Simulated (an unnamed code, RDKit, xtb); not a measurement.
# C4H3F2NO: which of the isomers drawn lies lowest?

Which of a sample of isomers of C4H3F2NO is the most stable in the gas at 298.15 K, and what are its properties? The sample is small against all isomers, and the most stable one of this formula need not be in it.

The funnel: GFN2-xTB relaxations, single points with a density functional, relaxations at B3LYP/def2-SVP, harmonic vibrations (at GFN2-xTB), and a last energy at a higher level. All values are calculated.

## Step 1: Drawing up candidates

Isomers were taken from a list of plausible structures; this is a sample, not all of them. That gives 14 candidates.

| label | SMILES | spin |
| --- | --- | --- |
| c080 | FC(F)c1cnoc1 | singlet |
| c083 | FC(F)c1cnco1 | singlet |
| c133 | FC(F)c1ccno1 | singlet |
| c175 | COC(C#N)=C(F)F | singlet |
| c204 | NC(=O)C#CC(F)F | singlet |
| c393 | N#C[C@@]1(F)OC[C@H]1F | singlet |
| c433 | CC(=O)C(F)(F)C#N | singlet |
| c540 | FCc1nocc1F | singlet |
| c725 | N#C[C@@]1(F)CO[C@@H]1F | singlet |
| c747 | O=C1NC=CC1(F)F | singlet |
| c778 | N#C/C=C(\F)OCF | singlet |
| c869 | FCc1ocnc1F | singlet |
| c975 | N#C[C@@H]1OCC1(F)F | singlet |
| c986 | N#CCOC=C(F)F | singlet |

Candidates are built by distance geometry, with a force field where one applies, in up to four conformers (letters a to d).

## Step 2: First filter: tight binding

All 19 starts are relaxed the same way. One of them, c747a (taken from a list of plausible isomers, embedded by distance geometry and MMFF94), in full:

start.xyz

```xyz
11
c747a
C     -1.311503     0.535220    -0.006440
C     -1.302813    -1.652946    -0.776355
C     -1.272734    -1.691843     0.577653
C     -1.309022    -0.409478     1.245530
F     -2.357525    -0.262221     2.054336
F     -0.181630    -0.217453     2.004820
N     -1.354112    -0.307242    -1.111839
O     -1.387396     1.719541    -0.084410
H     -1.410429     0.025912    -2.080392
H     -1.341059    -2.417243    -1.468039
H     -1.227752    -2.644849     1.137861
```

Command:

```
$ xtb start.xyz --gfn 2 --opt
```

Output (excerpt; [...] marks lines left out):

```text
* xtb version 6.7.1
[...]
          :  # basis functions                  35          :
[...]
          :  # electrons                        44          :
[...]
          :  Hamiltonian                  GFN2-xTB          :
[...]
          :  net charge                          0          :
          :  unpaired electrons                  0          :
[...]
   *** convergence criteria satisfied after 11 iterations ***
[...]
   *** GEOMETRY OPTIMIZATION CONVERGED AFTER 7 ITERATIONS ***
[...]
   *** convergence criteria satisfied after 3 iterations ***
[...]
         ::                     SUMMARY                     ::
         :::::::::::::::::::::::::::::::::::::::::::::::::::::
         :: total energy             -26.529801978131 Eh    ::
         :: gradient norm              0.000811595082 Eh/a0 ::
         :: HOMO-LUMO gap              3.725606160620 eV    ::
         ::.................................................::
         :: SCC energy               -26.760828208888 Eh    ::
         :: -> isotropic ES            0.056580411528 Eh    ::
         :: -> anisotropic ES          0.001223726553 Eh    ::
         :: -> anisotropic XC         -0.006855407775 Eh    ::
         :: -> dispersion             -0.007324389365 Eh    ::
         :: repulsion energy           0.231026230757 Eh    ::
         :: add. restraining           0.000000000000 Eh    ::
         :: total charge               0.000000000000 e     ::
         :::::::::::::::::::::::::::::::::::::::::::::::::::::
[...]
        22        2.0000           -0.4326125             -11.7720 (HOMO)
        23                         -0.2956990              -8.0464 (LUMO)
[...]
     #   Z          covCN         q      C6AA      α(0)
     1   6 C        2.815     0.270    22.453     7.764
     2   6 C        2.937     0.030    27.335     8.575
     3   6 C        2.943    -0.088    30.214     9.015
     4   6 C        3.590     0.311    16.471     5.881
     5   9 F        0.787    -0.210    11.337     3.977
     6   9 F        0.787    -0.210    11.343     3.978
     7   7 N        2.741    -0.142    24.075     7.287
     8   8 O        0.857    -0.331    20.356     6.049
     9   1 H        0.860     0.204     1.085     1.631
    10   1 H        0.926     0.080     1.982     2.202
    11   1 H        0.927     0.088     1.900     2.156
[...]
     #   Z sym  total        # sym  WBO       # sym  WBO       # sym  WBO
 ---------------------------------------------------------------------------
     1   6 C    3.955 --     8 O    1.796     7 N    1.192     4 C    0.876
     2   6 C    3.960 --     3 C    1.835     7 N    1.103    10 H    0.963
     3   6 C    3.970 --     2 C    1.835     4 C    0.977    11 H    0.964
     4   6 C    3.851 --     3 C    0.977     5 F    0.942     6 F    0.941
                             1 C    0.876
     5   9 F    1.062 --     4 C    0.942
     6   9 F    1.061 --     4 C    0.941
     7   7 N    3.516 --     1 C    1.192     2 C    1.103     9 H    0.929
                             8 O    0.177
     8   8 O    2.117 --     1 C    1.796     7 N    0.177
     9   1 H    0.958 --     7 N    0.929
    10   1 H    0.994 --     2 C    0.963
    11   1 H    0.992 --     3 C    0.964
[...]
molecular dipole:
                 x           y           z       tot (Debye)
 q only:       -0.014      -1.414      -1.537
   full:       -0.017      -1.579      -1.786       6.060
molecular quadrupole (traceless):
[...]
          | TOTAL ENERGY              -26.529801978131 Eh   |
          | GRADIENT NORM               0.000811595082 Eh/α |
          | HOMO-LUMO GAP               3.725606160620 eV   |
           -------------------------------------------------
[...]
```

## Step 3: The minima found

19 of the 19 relaxations converged. 19 distinct structures remain:

| label | start | SMILES after | spin | energy (kcal/mol) |
| --- | --- | --- | --- | --- |
| c083a | drawn | FC(F)c1cnco1 | singlet | 0.0 |
| c869a | drawn | FCc1ocnc1F | singlet | 0.7 |
| c083b | drawn | FC(F)c1cnco1 | singlet | 1.7 |
| c747a | drawn | O=C1NC=CC1(F)F | singlet | 5.5 |
| c080a | drawn | FC(F)c1cnoc1 | singlet | 25.5 |
| c133a | drawn | FC(F)c1ccno1 | singlet | 27.4 |
| c540a | drawn | FCc1nocc1F | singlet | 29.4 |
| c778a | drawn | N#C/C=C(\F)OCF | singlet | 37.9 |
| c204a | drawn | NC(=O)C#CC(F)F | singlet | 41.0 |
| c778b | drawn | N#C/C=C(\F)OCF | singlet | 41.0 |
| c975a | drawn | N#C[C@@H]1OCC1(F)F | singlet | 42.6 |
| c433a | drawn | CC(=O)C(F)(F)C#N | singlet | 43.9 |
| c433b | drawn | CC(=O)C(F)(F)C#N | singlet | 43.9 |
| c393a | drawn | N#C[C@@]1(F)OC[C@H]1F | singlet | 45.3 |
| c725a | drawn | N#C[C@@]1(F)CO[C@@H]1F | singlet | 45.9 |
| c175a | drawn | COC(C#N)=C(F)F | singlet | 47.1 |
| c175b | drawn | COC(C#N)=C(F)F | singlet | 47.2 |
| c986a | drawn | N#CCOC=C(F)F | singlet | 48.7 |
| c986b | drawn | N#CCOC=C(F)F | singlet | 51.6 |

## Step 4: Single points on the low minima

A choice of the minima (the low ones first, few conformers of a pattern, up to a cap) and the lowest that fell apart get a single point at r2SCAN-D4/def2-SVP on the tight-binding geometry, and one at HF/STO-3G for comparison. The lowest singlets are also tried as triplets at the same geometry (label ending in t). The first, c083a:

input.yaml

```yaml
crystal:
  periodic: [false, false, false]
  atoms:
    - {symbol: C, position_ang: [-1.226106, -0.918680, -1.495581]}
    - {symbol: C, position_ang: [-1.288753, -0.695526, -0.023951]}
    - {symbol: C, position_ang: [-2.267414, -0.242045, 0.813308]}
    - {symbol: C, position_ang: [-0.566971, -0.671733, 1.978905]}
    - {symbol: F, position_ang: [-1.438826, 0.234900, -2.176055]}
    - {symbol: F, position_ang: [-2.197164, -1.772911, -1.902133]}
    - {symbol: "N", position_ang: [-1.779160, -0.239303, 2.083331]}
    - {symbol: O, position_ang: [-0.196733, -0.971361, 0.732086]}
    - {symbol: H, position_ang: [-0.252470, -1.327903, -1.806007]}
    - {symbol: H, position_ang: [-3.264349, 0.073475, 0.587721]}
    - {symbol: H, position_ang: [0.132087, -0.804385, 2.779497]}
basis:
  gaussian: {orbitals: def2-SVP}
hamiltonian: {xc: r2scan, dispersion: d4}
scf: {lower_state_search: "off"}
```

Command:

```
$ dft run input.yaml --threads 2 --pin off --max-ram 4350MiB --events-out events.jsonl --progress --plain --runs-dir runs
```

Output (excerpt; [...] marks lines left out):

```text
Warning: RAYON_NUM_THREADS=2 ignored (pool sized by the plan → 2); use --threads N
Functional definition: r2SCAN
  name "r2SCAN"
[...]
1417 factors; their error is unknown
[...]
mean field -13150.16097997 eV, -483.2595025145 hartree, gradient 7.1e-6 eV, S^2 0.000000; 0 other end points of the search recorded, 0 dependent functions left out
reference -13150.16098737 eV, -483.2595027865 hartree; 30, 30 occupied and 97, 97 virtual orbitals, 1417 factors
Total energy: -13150.22588296 eV, -483.2618876555 hartree
Checks for a lower state left out: stability, starts, cluster_reference, orbital_swaps, neighbouring_geometries, increment
```

Wall time 3.9 s (2 threads of Intel Xeon, shared host); peak memory 0.16 GiB.

Relative energies in kcal/mol, each column from its lowest structure that stays in one piece:

| label | SMILES | spin | GFN2-xTB | HF/STO-3G | r2SCAN-D4/def2-SVP |
| --- | --- | --- | --- | --- | --- |
| c747a | O=C1NC=CC1(F)F | singlet | 5.5 | 10.7 | 0.0 |
| c083b | FC(F)c1cnco1 | singlet | 1.7 | 0.4 | 7.9 |
| c083a | FC(F)c1cnco1 | singlet | 0.0 | 0.0 | 8.4 |
| c869a | FCc1ocnc1F | singlet | 0.7 | 0.7 | 13.9 |
| c080a | FC(F)c1cnoc1 | singlet | 25.5 | 12.9 | 32.3 |
| c133a | FC(F)c1ccno1 | singlet | 27.4 | 12.2 | 32.5 |
| c540a | FCc1nocc1F | singlet | 29.4 | 16.9 | 45.2 |
| c747at | O=C1NC=CC1(F)F | triplet | – | – | 73.6 |
| c083bt | FC(F)c1cnco1 | triplet | – | – | 101.8 |

## Step 5: Refinement at B3LYP/def2-SVP

3 candidates are relaxed at B3LYP/def2-SVP (chosen among the lowest in one piece, one conformer a pattern). The first, c747a:

input.yaml

```yaml
crystal:
  periodic: [false, false, false]
  atoms:
    - {symbol: C, position_ang: [-1.349311, 0.536697, -0.028943]}
    - {symbol: C, position_ang: [-1.316282, -1.638335, -0.734728]}
    - {symbol: C, position_ang: [-1.277852, -1.787346, 0.587018]}
    - {symbol: C, position_ang: [-1.288579, -0.419582, 1.210146]}
    - {symbol: F, position_ang: [-2.348104, -0.218172, 2.036111]}
    - {symbol: F, position_ang: [-0.182475, -0.169902, 1.959740]}
    - {symbol: "N", position_ang: [-1.356242, -0.298984, -1.107639]}
    - {symbol: O, position_ang: [-1.382438, 1.732197, -0.036386]}
    - {symbol: H, position_ang: [-1.392020, 0.027646, -2.060210]}
    - {symbol: H, position_ang: [-1.320184, -2.397781, -1.494174]}
    - {symbol: H, position_ang: [-1.242489, -2.689041, 1.161790]}
basis:
  gaussian:
    orbitals: def2-SVP
relax:
  f_tol: 0.006
scf:
  lower_state_search: "off"
total_charge: 0
hamiltonian:
  xc: {name: B3LYP}
```

Command:

```
$ dft run input.yaml --threads 2 --pin off --max-ram 4350MiB --events-out events.jsonl --progress --plain --runs-dir runs
```

Output (excerpt; [...] marks lines left out):

```text
Warning: RAYON_NUM_THREADS=2 ignored (pool sized by the plan → 2); use --threads N
[...]
Functional definition: B3LYP
  name "B3LYP"
[...]
1414 factors; integrals over basis functions are off by at most 3.9e-4 eV
[...]
mean field -13156.86425456 eV, -483.5058433121 hartree, gradient 2.2e-6 eV, S^2 0.000000; 0 other end points of the search recorded, 0 dependent functions left out
[...]
reference -13156.86445331 eV, -483.5058506161 hartree; 30, 30 occupied and 97, 97 virtual orbitals, 1414 factors
relax step   1: F+E_penalty+E_count = -13156.86425456 eV  Δ(F+E_penalty+E_count) = +0.000e0 eV  max|allowed force component| = 7.095e-1 eV/Å  Δτ_max = 0.0000 Å  (17 SCF iters, accepted)
[...]
relax step   6: F+E_penalty+E_count = -13156.90451517 eV  Δ(F+E_penalty+E_count) = -3.079e-5 eV  max|allowed force component| = 6.360e-3 eV/Å  Δτ_max = 0.0015 Å  (15 SCF iters, accepted)
[...]
Atom 2 at    -1.274045    -1.793974     0.603019 Å, force    -0.000021     0.000287    -0.000009 eV/Å
Atom 3 at    -1.287408    -0.424398     1.214795 Å, force    -0.000031    -0.000418     0.000577 eV/Å
Atom 4 at    -2.360408    -0.200289     2.016990 Å, force     0.000414    -0.000292    -0.000571 eV/Å
Atom 5 at    -0.179577    -0.149753     1.951269 Å, force    -0.000433    -0.000167    -0.000373 eV/Å
Atom 6 at    -1.360345    -0.295282    -1.121597 Å, force    -0.000142    -0.000950     0.000002 eV/Å
Atom 7 at    -1.374724     1.743099    -0.008746 Å, force     0.000079    -0.000462    -0.000401 eV/Å
Atom 8 at    -1.396886     0.042954    -2.075570 Å, force    -0.000044     0.000374    -0.000250 eV/Å
Atom 9 at    -1.322407    -2.418757    -1.497532 Å, force     0.000045     0.000150     0.000157 eV/Å
Atom 10 at    -1.235679    -2.724460     1.164575 Å, force     0.000057    -0.000114     0.000127 eV/Å
Dipole moment:    -0.005459    -0.719328    -0.738900 e Å
Checks for a lower state left out: stability, starts, cluster_reference, orbital_swaps, neighbouring_geometries, increment
```

It took 42 s on 2 threads of Intel Xeon, shared host; peak memory 0.32 GiB.

Energy change by step (eV): 0.0000, -0.0357, -0.0399, -0.0402, -0.0402, -0.0403, -0.0403.

After the run. Bond lengths: C2–C3 1.343 Å, C1–C4 1.572 Å, C3–C4 1.500 Å, C4–F5 1.358 Å, C4–F6 1.358 Å, C1–N7 1.381 Å, C2–N7 1.404 Å, C1–O8 1.202 Å, N7–H9 1.013 Å, C2–H10 1.090 Å, C3–H11 1.087 Å. Some angles: C2–C3–C4 107.6°, C3–C2–N7 112.6°, C1–C4–C3 103.9°, C1–C4–F5 109.5°, C1–C4–F6 109.5°, C3–C4–F5 113.5°, C3–C4–F6 113.5°, F5–C4–F6 106.9°, C4–C1–N7 104.7°, C4–C1–O8 127.3°.

[end of part 1 of 2]
